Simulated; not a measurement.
# TiAl2N4: one candidate structure

Where does TiAl2N4 go from the start given, K2NiF4 type (I4/mmm, No. 139)?

Program: an electronic-structure code. Level of theory: DFT PBE, scalar-relativistic, plane waves, PAW. These are calculated values, not measurements.

## 1. The starting structure

The structure is tetragonal, space group I4/mmm (No. 139). Conventional cell: a = 3.491 Å, b = 3.491 Å, c = 11.384 Å, α = 90.00°, β = 90.00°, γ = 90.00°. Around Ti (site symmetry 4/mmm) lie 6 N at 1.75 Å. Al (site symmetry 4mm) is surrounded by 9 N at 2.28 to 2.47 Å. N (site symmetry mmm) is surrounded by 2 Ti at 1.75 Å and 4 Al at 2.41 Å. Around N (site symmetry 4mm) lie 1 Ti at 1.75 Å and 5 Al at 2.28 to 2.47 Å.

Structure file:

```
CELL_PARAMETERS angstrom
-1.74528 1.74528 5.69206
1.74528 -1.74528 5.69206
1.74528 1.74528 -5.69206
ATOMIC_POSITIONS crystal
Ti 0.00000 0.00000 0.00000
Al 0.35377 0.35377 0.00000
Al 0.64623 0.64623 0.00000
N 0.50000 0.00000 0.50000
N 0.00000 0.50000 0.50000
N 0.15331 0.15331 0.00000
N 0.84669 0.84669 0.00000
```

## 2. Quick check of gap, pressure and forces

File input.yaml:

```yaml
crystal:
  lattice:
    - [-1.7452821537, 1.7452821537, 5.6920639991]
    - [1.7452821537, -1.7452821537, 5.6920639991]
    - [1.7452821537, 1.7452821537, -5.6920639991]
  atoms:
    - { symbol: Ti, position: [0.0, 0.0, 0.0], spin: 1.0 }
    - { symbol: Al, position: [0.35377, 0.35377, 0.0] }
    - { symbol: Al, position: [0.64623, 0.64623, 0.0] }
    - { symbol: "N", position: [0.5, 0.0, 0.5] }
    - { symbol: "N", position: [0.0, 0.5, 0.5] }
    - { symbol: "N", position: [0.15331, 0.15331, 0.0] }
    - { symbol: "N", position: [0.84669, 0.84669, 0.0] }
basis:
  ecutwfc: 420
kpoints:
  mp_grid: { grid: [8, 8, 8] }
hamiltonian:
  xc: pbe
scf:
  occupations: { method: gaussian, width: 0.1 }
  lower_state_search: "off"
output:
  forces: true
  stress: true
  eigenvalues: true
  populations: true
magnetization:
  spin_polarized: true
```

The run is started by

```sh
dft run input.yaml --threads 1 --pin off --max-ram 2560MiB --backend cpu --events-out ev --progress --plain --runs-dir out
```

Output, cut to the lines that bear on the results:

```text
[...]
SCF converged after 20 iterations
Magnetization: 0.0000 μB (19.0000 up, 19.0000 down)
Absolute magnetization: 0.0000 μB (∫|ρ↑−ρ↓|, with the PAW one-centre terms)
Spin contamination: 0.0000 ħ² per cell (⟨S²⟩ above its minimum at these occupations)
[...]
Free energy (F): -5103.918756 eV
[...]
E sigma→0 (E₀):  -5103.907428 eV
Entropy (-TS):   -0.022657 eV (-3.237 meV/atom)
Fermi energy:    10.531003 eV
[...]
--- Forces (eV/Å), atoms counted from 1 ---
  atom   1  Ti     0.00000000     0.00000000    -0.00000000
  atom   2  Al     0.00000000    -0.00000000    -0.59047998
  atom   3  Al    -0.00000000     0.00000000     0.59047998
[...]
  atom   6  N      0.00000000     0.00000000    11.19860777
  atom   7  N     -0.00000000    -0.00000000   -11.19860777
[...]
--- Stress (GPa, compression-positive) ---
       43.394818       0.000000      -0.000000
        0.000000      43.394818       0.000000
       -0.000000       0.000000      40.715394
  P = ⅓ Tr σ = 42.5017 GPa (425.017 kbar)
--- Band table (eV; the first three rows and the last of 118) ---
[... band rows left out ...]
[...]
--- Löwdin populations: 7 sites ---
  site symbol       q [e]    m [muB]
     0     Ti     11.2811    -0.0000
     1     Al      1.9727    -0.0000
     2     Al      1.9727    -0.0000
     3      N      5.5859     0.0000
     4      N      5.5859     0.0000
     5      N      5.6823     0.0000
     6      N      5.6823     0.0000
  spilling = 0.006240 (of n_electrons = 38.000000)
```

Wall time 29 s (1 thread of Intel Xeon Platinum 8488C (Sapphire Rapids), shared host); peak memory 0.47 GiB.

By site:

```csv
atom,Löwdin electrons
Ti1,11.28
Al2,1.97
Al3,1.97
N4,5.59
N5,5.59
N6,5.68
N7,5.68
```

The Löwdin counts miss 0.24 of the 38 electrons, which the atomic orbitals do not span, so they are no charges.

Read-out: pressure 42.5 GPa, largest force 11.20 eV/Å, gap on this mesh none (metal). Stress or forces are large, so a loose relaxation on a coarse mesh comes first.

## 3. A loose first relaxation

Edit input.yaml of step 2 so:

```diff
@@ -6,3 +6,3 @@
   atoms:
-    - { symbol: Ti, position: [0.0, 0.0, 0.0], spin: 1.0 }
+    - { symbol: Ti, position: [0.0, 0.0, 0.0] }
     - { symbol: Al, position: [0.35377, 0.35377, 0.0] }
@@ -26,4 +26,6 @@
   eigenvalues: true
-  populations: true
-magnetization:
-  spin_polarized: true
+relax:
+  adjacent_minimum: "off"
+  f_tol: 0.04
+  max_steps: 70
+  cell: { stress_tol: 0.4 }
```

The run is started by

```sh
dft run input.yaml --threads 1 --pin off --max-ram 2560MiB --backend cpu --events-out ev --progress --plain --runs-dir out
```

Output:

```text
Warning: RAYON_NUM_THREADS=1 ignored (pool sized by the plan → 1); use --threads N
basis.fft_grid_basis auto: the FFT boxes are laid along the combinations [[1, 0, 1], [0, 1, 1], [0, 0, 1]] of the cell's own vectors, 3.491, 3.491 and 6.204 Å long. The dense box has 24×24×45 points. Along the cell's own vectors, as sized, it would have 45×45×45, 3.52 times as many. Of the 16 symmetry operations that the crystal satisfies within crystal.symmetry.tolerance (time reversal apart; of a slab, those that keep its plane) the dense box along the cell's own vectors carries 16, and the one as laid loses 12 of those. basis.fft_grid_basis: typed keeps the cell's own vectors: state it where this run's energies or levels are differenced outside the engine with another run's, or held beside a run that keeps those vectors.
Engine: dft, x86_64-unknown-linux-gnu
Pseudopotentials: kind: paw
Pseudopotential: Ti, paw, valence charge 12, recommended cutoff 420 eV (normal), Ti.paw
Pseudopotential: Al, paw, valence charge 3, recommended cutoff 420 eV (normal), Al.paw
Pseudopotential: N, paw, valence charge 5, recommended cutoff 420 eV (normal), N.paw
Functional definition: PBE
  parameter kappa = 0.804
  parameter beta = 0.06672455060314922
  exchange = pbe_x(kappa = kappa, mu = beta*pi^2/3)
  correlation = pbe_c(beta = beta)
Crystal: 7 atoms, lattice volume = 69.352 Å³
Basis set: ecut = 420 eV, 1347 PW (Γ), FFT grids on a1+a3, a2+a3, a3, exchange–correlation on 48×48×90 points (8 copies of the dense FFT grid, shifted against one another)
Bands: 26, of which v1, the nominal top of the filled ones, is band 19 counted from 1 (18 counted from 0)
Symmetry: 16 space group operations
Space group: I4/mmm (ITA 139), of the structure as read, at distance tolerance 4.1e-5 Å
k-points: 59 of 512
Non-local potential: Ti, projectors of the file, l = 0: 3, l = 1: 2, l = 2: 3, l = 3: 1
Non-local potential: Al, projectors of the file, l = 0: 2, l = 1: 2, l = 2: 1
Non-local potential: N, projectors of the file, l = 0: 2, l = 1: 2, l = 2: 1
PAW form: soft (Blöchl's): semilocal exchange-correlation on the pseudo side does not see the compensation charge
PAW one-centre angular grid: Ti, 590 points (default); XC on 64 Gauss nodes
PAW one-centre angular grid: Al, 110 points (default); XC on 64 Gauss nodes
PAW one-centre angular grid: N, 110 points (default); XC on 64 Gauss nodes
Initial density: superposition of atomic densities (neutral atoms: chi_scale 0, normalization atom), corrected by the library's trained network
Initial wavefunctions: pseudopotential atomic-orbital guess
Functional: x = pbe(κ = 0.804, μ = 0.2195149727645171), c = pbe(β = 0.06672455060314922)
SCF iter   1: F=—  HF=-5103.933271 eV  |F-HF|=—  |Δ(HF+E_count)|=         —  Δρ=1.54e-2  dr2=5.88e-2  ethr=1.77e-3  ⟨swp⟩=5.9  Hψ=7180  notcnv=0  defer=12
preconditioner: auto → Kerker (q_TF=auto, 2.468 Å⁻¹)  [metal: Δε(μ)=0.015 eV  Ē_g=9.846 eV  σ=0.100 eV  W_gap=0.08  n_scr=20 (ndim 8)  ℏωp=24.4 eV  f_vac=0.000  D(μ)=4.55/eV (n_scr^D=50)]
SCF iter   2: F=—  HF=-5103.922702 eV  |F-HF|=—  |Δ(HF+E_count)|=   1.06e-2  Δρ=7.54e-3  dr2=1.79e-2  ethr=1.55e-4  ⟨swp⟩=2.0  Hψ=2124  notcnv=0  defer=24
SCF iter   3: F=—  HF=-5103.918874 eV  |F-HF|=—  |Δ(HF+E_count)|=   3.83e-3  Δρ=6.95e-4  dr2=7.99e-4  ethr=4.70e-5  ⟨swp⟩=2.5  Hψ=2434  notcnv=0  defer=24
SCF iter   4: F=—  HF=-5103.918790 eV  |F-HF|=—  |Δ(HF+E_count)|=   8.41e-5  Δρ=1.80e-4  dr2=4.02e-5  ethr=2.10e-6  ⟨swp⟩=2.3  Hψ=1870  notcnv=0  defer=24
SCF iter   5: F=—  HF=-5103.918757 eV  |F-HF|=—  |Δ(HF+E_count)|=   3.32e-5  Δρ=5.85e-5  dr2=4.67e-6  ethr=1.06e-7  ⟨swp⟩=2.3  Hψ=2285  notcnv=0  defer=25
SCF iter   6: F=—  HF=-5103.918756 eV  |F-HF|=—  |Δ(HF+E_count)|=   4.39e-7  Δρ=1.68e-5  dr2=5.28e-7  ethr=1.23e-8  ⟨swp⟩=2.4  Hψ=2158  notcnv=0  defer=25
SCF iter   7: F=-5103.918756 eV  HF=-5103.918756 eV  |F-HF|=2.08e-8  |Δ(HF+E_count)|=   5.09e-8  Δρ=4.95e-6  dr2=3.65e-8  ethr=2.63e-10  ⟨swp⟩=9.3  Hψ=6028  notcnv=0
SCF 1 converged in 7 iterations: F = -5103.918756 eV  dr2 = 3.65e-8
relax step   1: F+E_penalty+E_count = -5103.91875607 eV  Δ(F+E_penalty+E_count) = +0.000e0 eV  max|allowed force component| = 1.120e1 eV/Å  Δτ_max = 0.0000 Å  P = +42.502 GPa  Ω = 69.352 Å³  (7 SCF iters, dr2 threshold 1.00e-7 eV, accepted)
Crystal: 7 atoms, lattice volume = 72.001 Å³
Basis set: ecut = 420 eV, 1383 PW (Γ), FFT grids on a1+a3, a2+a3, a3, exchange–correlation on 48×48×90 points (8 copies of the dense FFT grid, shifted against one another)
Initial density: handed on by an earlier stage of this run
Initial wavefunctions: those handed on with the density
iter 1 solved again at ethr=1.65e-3 eV; its pass at ethr=3.10e-3 eV (dr2=6.26e-1 eV) is discarded
SCF iter   1: F=—  HF=-5107.984232 eV  |F-HF|=—  |Δ(HF+E_count)|=         —  Δρ=2.69e-2  dr2=6.45e-1  ethr=1.65e-3  ⟨swp⟩=1.4  Hψ=8728  notcnv=0
preconditioner: auto → Kerker (q_TF=auto, 2.453 Å⁻¹)  [metal: Δε(μ)=0.023 eV  Ē_g=9.721 eV  σ=0.100 eV  W_gap=0.13  n_scr=20 (ndim 8)  ℏωp=24.0 eV  f_vac=0.000  D(μ)=4.46/eV (n_scr^D=40)]
SCF iter   2: F=—  HF=-5107.915166 eV  |F-HF|=—  |Δ(HF+E_count)|=   6.91e-2  Δρ=1.44e-2  dr2=2.07e-1  ethr=1.65e-3  ⟨swp⟩=2.2  Hψ=1888  notcnv=0
SCF iter   3: F=—  HF=-5107.874993 eV  |F-HF|=—  |Δ(HF+E_count)|=   4.02e-2  Δρ=2.15e-3  dr2=7.65e-3  ethr=5.45e-4  ⟨swp⟩=2.3  Hψ=2400  notcnv=0
SCF iter   4: F=—  HF=-5107.873360 eV  |F-HF|=—  |Δ(HF+E_count)|=   1.63e-3  Δρ=7.11e-4  dr2=5.64e-4  ethr=2.01e-5  ⟨swp⟩=2.2  Hψ=2152  notcnv=0  defer=1
SCF iter   5: F=—  HF=-5107.873301 eV  |F-HF|=—  |Δ(HF+E_count)|=   5.91e-5  Δρ=2.06e-4  dr2=5.38e-5  ethr=1.48e-6  ⟨swp⟩=2.4  Hψ=2198  notcnv=0  defer=1
SCF iter   6: F=—  HF=-5107.873290 eV  |F-HF|=—  |Δ(HF+E_count)|=   1.10e-5  Δρ=5.78e-5  dr2=5.04e-6  ethr=1.42e-7  ⟨swp⟩=2.2  Hψ=2412  notcnv=0  defer=1
SCF iter   7: F=-5107.873289 eV  HF=-5107.873290 eV  |F-HF|=2.71e-7  |Δ(HF+E_count)|=   4.71e-7  Δρ=1.71e-5  dr2=4.78e-7  ethr=1.84e-9  ⟨swp⟩=8.0  Hψ=7487  notcnv=0
SCF 2 converged in 7 iterations: F = -5107.873289 eV  dr2 = 4.78e-7
relax step   2: F+E_penalty+E_count = -5107.87328926 eV  Δ(F+E_penalty+E_count) = -3.955e0 eV  max|allowed force component| = 5.594e0 eV/Å  Δτ_max = 0.1977 Å  P = +17.891 GPa  Ω = 72.001 Å³  energy of the carried Pulay correction = -8.441e-3 eV  (7 SCF iters, dr2 threshold 7.00e-7 eV, accepted)
Crystal: 7 atoms, lattice volume = 72.730 Å³
Basis set: ecut = 420 eV, 1437 PW (Γ), FFT grids on a1+a3, a2+a3, a3, exchange–correlation on 48×48×90 points (8 copies of the dense FFT grid, shifted against one another)
SCF iter   1: F=—  HF=-5109.857426 eV  |F-HF|=—  |Δ(HF+E_count)|=         —  Δρ=4.73e-2  dr2=2.71e0  ethr=3.10e-3  ⟨swp⟩=8.9  Hψ=7988  notcnv=0  defer=19
preconditioner: auto → Kerker (q_TF=auto, 2.449 Å⁻¹)  [metal: Δε(μ)=0.033 eV  Ē_g=9.764 eV  σ=0.100 eV  W_gap=0.18  n_scr=16 (ndim 8)  ℏωp=23.8 eV  f_vac=0.000  D(μ)=4.40/eV (n_scr^D=32)]
SCF iter   2: F=—  HF=-5109.611809 eV  |F-HF|=—  |Δ(HF+E_count)|=   2.46e-1  Δρ=2.27e-2  dr2=6.38e-1  ethr=3.10e-3  ⟨swp⟩=2.0  Hψ=2270  notcnv=0  defer=79
SCF iter   3: F=—  HF=-5109.521655 eV  |F-HF|=—  |Δ(HF+E_count)|=   9.02e-2  Δρ=3.77e-3  dr2=2.57e-2  ethr=1.68e-3  ⟨swp⟩=2.0  Hψ=2077  notcnv=0  defer=93
SCF iter   4: F=—  HF=-5109.517087 eV  |F-HF|=—  |Δ(HF+E_count)|=   4.57e-3  Δρ=8.96e-4  dr2=1.23e-3  ethr=6.76e-5  ⟨swp⟩=1.9  Hψ=1978  notcnv=0  defer=85
SCF iter   5: F=—  HF=-5109.516819 eV  |F-HF|=—  |Δ(HF+E_count)|=   2.67e-4  Δρ=2.68e-4  dr2=8.15e-5  ethr=3.24e-6  ⟨swp⟩=2.3  Hψ=2191  notcnv=0  defer=82
SCF iter   6: F=—  HF=-5109.516654 eV  |F-HF|=—  |Δ(HF+E_count)|=   1.65e-4  Δρ=7.44e-5  dr2=5.44e-6  ethr=2.14e-7  ⟨swp⟩=2.2  Hψ=2182  notcnv=0  defer=82
SCF iter   7: F=-5109.516654 eV  HF=-5109.516654 eV  |F-HF|=1.42e-7  |Δ(HF+E_count)|=   2.53e-7  Δρ=1.81e-5  dr2=4.50e-7  ethr=1.84e-9  ⟨swp⟩=10.9  Hψ=7622  notcnv=0
SCF 3 converged in 7 iterations: F = -5109.516654 eV  dr2 = 4.50e-7
relax step   3: F+E_penalty+E_count = -5109.51665390 eV  Δ(F+E_penalty+E_count) = -1.643e0 eV  max|allowed force component| = 3.040e0 eV/Å  Δτ_max = 0.1809 Å  P = +15.584 GPa  Ω = 72.730 Å³  energy of the carried Pulay correction = -1.071e-2 eV  (7 SCF iters, dr2 threshold 7.00e-7 eV, accepted)
[... from here on, the SCF cycles and remarks between the steps are left out ...]
relax step   4: F+E_penalty+E_count = -5110.32970614 eV  Δ(F+E_penalty+E_count) = -8.131e-1 eV  max|allowed force component| = 1.273e0 eV/Å  Δτ_max = 0.1963 Å  P = +8.653 GPa  Ω = 73.181 Å³  energy of the carried Pulay correction = -1.210e-2 eV  (9 SCF iters, dr2 threshold 7.00e-7 eV, accepted)
relax step   5: F+E_penalty+E_count = -5110.49846068 eV  Δ(F+E_penalty+E_count) = -1.688e-1 eV  max|allowed force component| = 5.635e-1 eV/Å  Δτ_max = 0.1091 Å  P = -2.116 GPa  Ω = 76.732 Å³  energy of the carried Pulay correction = -2.276e-2 eV  (7 SCF iters, dr2 threshold 7.00e-7 eV, accepted)
relax step   6: F+E_penalty+E_count = -5110.53025278 eV  Δ(F+E_penalty+E_count) = -3.179e-2 eV  max|allowed force component| = 6.212e-2 eV/Å  Δτ_max = 0.0364 Å  P = +0.190 GPa  Ω = 75.872 Å³  energy of the carried Pulay correction = -2.023e-2 eV  (6 SCF iters, dr2 threshold 7.00e-7 eV, accepted)
relax step   7: F+E_penalty+E_count = -5110.53082622 eV  Δ(F+E_penalty+E_count) = -5.734e-4 eV  max|allowed force component| = 3.521e-3 eV/Å  Δτ_max = 0.0041 Å  P = +0.017 GPa  Ω = 75.943 Å³  energy of the carried Pulay correction = -2.043e-2 eV  (6 SCF iters, dr2 threshold 7.00e-7 eV, accepted)
relax step   8: F+E_penalty+E_count = -5110.64399652 eV  Δ(F+E_penalty+E_count) = -1.132e-1 eV  max|allowed force component| = 6.280e-3 eV/Å  Δτ_max = 0.0000 Å  P = +1.834 GPa  Ω = 75.943 Å³  stress off target by 2.67e0 GPa  SCF on the basis re-selected at this cell (its energy is not comparable with the rows above)  (6 SCF iters)
relax step   9: F+E_penalty+E_count = -5110.64912752 eV  Δ(F+E_penalty+E_count) = -5.131e-3 eV  max|allowed force component| = 3.232e-2 eV/Å  Δτ_max = 0.0015 Å  P = +0.446 GPa  Ω = 76.591 Å³  energy of the carried Pulay correction = -1.995e-3 eV  (6 SCF iters, dr2 threshold 7.00e-7 eV, accepted)
relax step  10: F+E_penalty+E_count = -5110.64876281 eV  Δ(F+E_penalty+E_count) = +3.647e-4 eV  max|allowed force component| = 3.994e-3 eV/Å  Δτ_max = 0.0021 Å  P = -0.048 GPa  Ω = 76.825 Å³  energy of the carried Pulay correction = -2.753e-3 eV  (6 SCF iters, dr2 threshold 7.00e-7 eV, accepted)
iter 1 solved again at ethr=3.12e-8 eV; its pass at ethr=3.10e-3 eV (dr2=1.18e-5 eV) is discarded
SCF iter   1: F=—  HF=-5110.651636 eV  |F-HF|=—  |Δ(HF+E_count)|=         —  Δρ=9.36e-5  dr2=5.95e-7  ethr=3.12e-8  ⟨swp⟩=3.0  Hψ=10977  notcnv=0
preconditioner: auto → Kerker (q_TF=auto, 2.426 Å⁻¹)  [metal: Δε(μ)=0.024 eV  Ē_g=9.193 eV  σ=0.100 eV  W_gap=0.13  n_scr=14 (ndim 8)  ℏωp=23.2 eV  f_vac=0.000  D(μ)=2.62/eV (n_scr^D=24)]
SCF iter   2: F=—  HF=-5110.651609 eV  |F-HF|=—  |Δ(HF+E_count)|=   2.72e-5  Δρ=4.77e-5  dr2=1.29e-7  ethr=1.57e-9  ⟨swp⟩=2.0  Hψ=2477  notcnv=0
SCF iter   3: F=—  HF=-5110.651616 eV  |F-HF|=—  |Δ(HF+E_count)|=   7.08e-6  Δρ=5.38e-6  dr2=6.51e-9  ethr=3.41e-10  ⟨swp⟩=2.0  Hψ=2421  notcnv=0
iter 4 did not close the SCF: its close was put off for the readings that it lacked (scf_convergence_deferred on its scf_iter line)
SCF iter   4: F=-5110.651616 eV  HF=-5110.651616 eV  |F-HF|=1.51e-10  |Δ(HF+E_count)|=   4.50e-8  Δρ=7.86e-7  dr2=6.50e-10  ethr=1.71e-11  ⟨swp⟩=2.0  Hψ=2302  notcnv=0
iter 5 did not close the SCF: its close was put off for the readings that it lacked (scf_convergence_deferred on its scf_iter line)
SCF iter   5: F=-5110.651616 eV  HF=-5110.651616 eV  |F-HF|=6.28e-11  |Δ(HF+E_count)|=  1.28e-10  Δρ=2.82e-7  dr2=2.06e-10  ethr=1.71e-12  ⟨swp⟩=1.0  Hψ=1534  notcnv=0
SCF iter   6: F=-5110.651616 eV  HF=-5110.651616 eV  |F-HF|=5.46e-12  |Δ(HF+E_count)|=  2.09e-11  Δρ=8.24e-8  dr2=1.28e-11  ethr=1.00e-12  ⟨swp⟩=2.1  Hψ=4110  notcnv=0
SCF 11 converged in 6 iterations: F = -5110.651616 eV  dr2 = 1.28e-11
relax step  11: F+E_penalty+E_count = -5110.65161602 eV  Δ(F+E_penalty+E_count) = -2.853e-3 eV  max|allowed force component| = 4.057e-3 eV/Å  Δτ_max = 0.0000 Å  P = -0.042 GPa  Ω = 76.825 Å³  stress off target by 1.26e-1 GPa  SCF on the basis re-selected at this cell (its energy is not comparable with the rows above)  (6 SCF iters)
basis re-selected at this cell: Δ(F+E_penalty+E_count) = -2.853e-3 eV, ΔP = +0.006 GPa vs the last step (what re-selecting the basis moved, of the pressure what is left beyond the Pulay correction that the steps carried, after the strain that the cell walked since its last selection, with what the two solves' SCF thresholds leave and, on support functions, any second-order correction that the steps lacked; it is no measure of the basis error at this ecutwfc). This SCF's stress stands 1.26e-1 GPa from its target on what of the cell is left free (relax.cell.stress_tol is 4.00e-1 GPa) and its largest allowed force component is 4.06e-3 eV/Å (relax.f_tol is 4.00e-2 eV/Å): within both
SCF converged after 6 iterations
Free energy (F): -5110.651616 eV
Harris-Foulkes:  -5110.651616 eV  (|F-HF|=5.46e-12)
Internal energy: -5110.638535 eV  (E = F + TS)
E sigma→0 (E₀):  -5110.645075 eV
Entropy (-TS):   -0.013081 eV (-1.869 meV/atom)
Fermi energy:    8.728584 eV
--- Per-component energies (eV) ---
  E_band       = -156.484997
  E_kinetic    = 837.862174
  E_local      = -2207.850507  (includes V_loc(G=0)·N_el)
  E_nonlocal   = 205.708093
  E_hartree    = 871.193337
  E_xc         = -417.217569
  E_vxc        = -485.417809  (∫ρ·V_xc dr)
  E_paw        = -2487.126532  (= ΣΔE_a)
  E_vpaw       = -249.174187  (= ΣTr[D̂ρ^β])
  E_aug_tail   = 0.000496  (compensation charges beyond the density's cutoff)
  E_ewald      = -1913.208027
  E_smearing   = -0.013081  (= −TS)
  E_closure    = 0.000000  (closes the sum)
  Σ components = -5110.651616   (vs F -5110.651616, Δ=0.00e0)
--- Forces (eV/Å), atoms counted from 1 ---
  atom   1  Ti     0.00000000     0.00000000     0.00000000
  atom   2  Al     0.00000000    -0.00000000     0.00299933
  atom   3  Al     0.00000000     0.00000000    -0.00299933
  atom   4  N      0.00000000     0.00000000    -0.00000000
  atom   5  N      0.00000000     0.00000000    -0.00000000
  atom   6  N      0.00000000     0.00000000     0.00405736
  atom   7  N      0.00000000     0.00000000    -0.00405736
  max |Σ_I F_I| component: 2.08e-17 eV/Å
--- Stress (GPa, compression-positive) ---
        0.000406       0.000000       0.000000
        0.000000       0.000406       0.000000
        0.000000       0.000000      -0.126350
  P = ⅓ Tr σ = -0.0418 GPa (-0.418 kbar)
--- Band table (eV; the first three rows and the last of 59) ---
  k-point 0: bands = ["-47.7480", "-24.1572", "-24.1572", "-23.9893", "-7.0918", "-4.9382", "-4.6252", "-3.4163", "2.7199", "4.2999", "4.2999", "4.9430", "5.7404", "5.7404", "6.9982", "7.8105", "8.1223", "8.1223", "8.7153", "9.3813", "9.3813", "9.7029", "11.0288", "11.0288", "13.2321", "13.3054"]
  k-point 1: bands = ["-47.7477", "-24.1651", "-24.1647", "-23.9881", "-6.8462", "-4.8228", "-4.6216", "-3.5319", "2.7616", "3.3128", "4.5854", "4.9982", "4.9986", "6.2566", "7.0042", "7.5135", "7.6567", "7.6858", "8.5043", "9.1965", "9.5494", "10.8515", "11.1818", "11.3187", "13.9126", "14.1560"]
  k-point 2: bands = ["-47.7469", "-24.1837", "-24.1827", "-23.9852", "-6.1683", "-4.5989", "-4.5414", "-3.7999", "1.7732", "3.0767", "4.0341", "4.7792", "5.0019", "5.5457", "6.8434", "7.1068", "7.1811", "7.7905", "7.8540", "9.0753", "10.3959", "11.7112", "11.9640", "12.7959", "12.9620", "14.8681"]
  k-point 58: bands = ["-47.7480", "-24.1572", "-24.1572", "-23.9901", "-6.8002", "-5.2862", "-4.6301", "-3.6483", "4.0423", "4.0423", "4.1137", "4.5616", "6.4784", "6.7874", "6.7874", "7.1360", "7.7657", "7.7657", "8.4958", "8.4958", "9.1865", "9.7178", "11.3532", "11.3532", "13.1950", "13.4082"]
--- Relaxed structure (9 steps of the walk, 9 accepted, 2 SCFs on fresh bases) ---
  F+E_penalty+E_count = -5110.65161602 eV   max|allowed force component| = 4.057e-3 eV/Å   (the final SCF, on the basis selected at the relaxed cell)
  cell:  # Å, volume = 76.8248 Å³
    - [-1.9376449504073536, 1.9376449504073536, 5.115561622572073]
    - [1.9376449504073536, -1.9376449504073536, 5.115561622572073]
    - [1.9376449504073536, 1.9376449504073536, -5.115561622572073]
  atoms:
    - { symbol: Ti, position: [1.741495805138113e-19, 1.7414958051378502e-19, -2.6425898174594623e-32] }
    - { symbol: Al, position: [0.37424006280683236, 0.37424006280683236, 9.053039443147068e-33] }
    - { symbol: Al, position: [0.6257599371931678, 0.6257599371931678, 8.810590065155224e-33] }
    - { symbol: N, position: [0.5, 1.7414958051380065e-19, 0.5] }
    - { symbol: N, position: [1.7414958051381174e-19, 0.5, 0.5] }
    - { symbol: N, position: [0.19992945809626553, 0.19992945809626553, 1.460720772133198e-32] }
    - { symbol: N, position: [0.8000705419037346, 0.8000705419037346, 1.4719956143106587e-32] }
```

Run time: 87 s. Hardware: 1 thread of Intel Xeon Platinum 8488C (Sapphire Rapids), shared host; peak memory 0.46 GiB.

The steps of the relaxation:

| step | E - E(step 1) (eV/cell) | largest force component (eV/Å) | pressure (GPa) | volume (Å³) |
| --- | --- | --- | --- | --- |
| 1 | 0.0000 | 11.1985 | 42.50 | 69.35 |
| 2 | -3.9545 | 5.5938 | 17.89 | 72.00 |
| 3 | -5.5979 | 3.0398 | 15.58 | 72.73 |
| 4 | -6.4110 | 1.2727 | 8.65 | 73.18 |
| 5 | -6.5797 | 0.5635 | -2.12 | 76.73 |
| 6 | -6.6115 | 0.0621 | 0.19 | 75.87 |
| 7 | -6.6121 | 0.0035 | 0.02 | 75.94 |
| 8 | -6.7252 | 0.0063 | 1.83 | 75.94 |
| 9 | -6.7304 | 0.0323 | 0.45 | 76.59 |
| 10 | -6.7300 | 0.0040 | -0.05 | 76.82 |
| 11 | -6.7329 | 0.0041 | -0.04 | 76.82 |

Step 1 is the start. Steps 8, 11 each repeat the geometry before them on a plane-wave basis chosen anew, so the energy can jump there without any move.

Lengths and angles in the start's conventional setting:

|  | before | after | change |
| --- | --- | --- | --- |
| a (Å) | 3.491 | 3.875 | +11.0 % |
| b (Å) | 3.491 | 3.875 | +11.0 % |
| c (Å) | 11.384 | 10.231 | -10.1 % |
| volume (Å³/atom) | 9.91 | 10.97 | +10.8 % |
| shortest distance (Å) | 1.745 | 1.783 | +2.2 % |
| space group (0.01 Å) | I4/mmm | I4/mmm | same |

Forces and stress were held to the start's 16 operations: a distortion of lower symmetry was not tested.

(Continued in part 2 of 2.)
